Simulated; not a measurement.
## CmAs: equation of state with PBE

Crystal: CmAs.

```
CELL_PARAMETERS angstrom
0.00000 2.95050 2.95050
2.95050 0.00000 2.95050
2.95050 2.95050 0.00000
ATOMIC_POSITIONS crystal
Cm 0.50000 0.50000 0.50000
As 0.00000 0.00000 0.00000
```

```json
{
 "Program": "unnamed code",
 "Task": "equation of state",
 "Functional": "PBE",
 "Potentials or basis": "built-in PAW",
 "Cutoff": "420 eV",
 "Density cutoff": "1680 eV",
 "k mesh": "8 × 8 × 8",
 "Occupations": "fermi-dirac, width 0.05 eV",
 "Spin": "collinear spin, ferromagnetic start",
 "Starting moments": "[7.0, 0.0] μB"
}
```

```yaml
Equilibrium_volume: 26.06 Å³/atom
Bulk_modulus: 67 GPa
Pressure_derivative_of_the_bulk_modulus: 3.7
```

Energy against volume, from the lowest point:
```tsv
volume (Å³/atom)	energy (meV/atom)
24.658	17.15
25.172	6.59
25.685	1.04
26.199	0.00
26.713	3.11
27.227	10.00
```

All runs of the series together: 23 s on 2 threads of Arm Neoverse V1, on a shared host.

 PBE usually gives volumes a little too large and moduli too small.
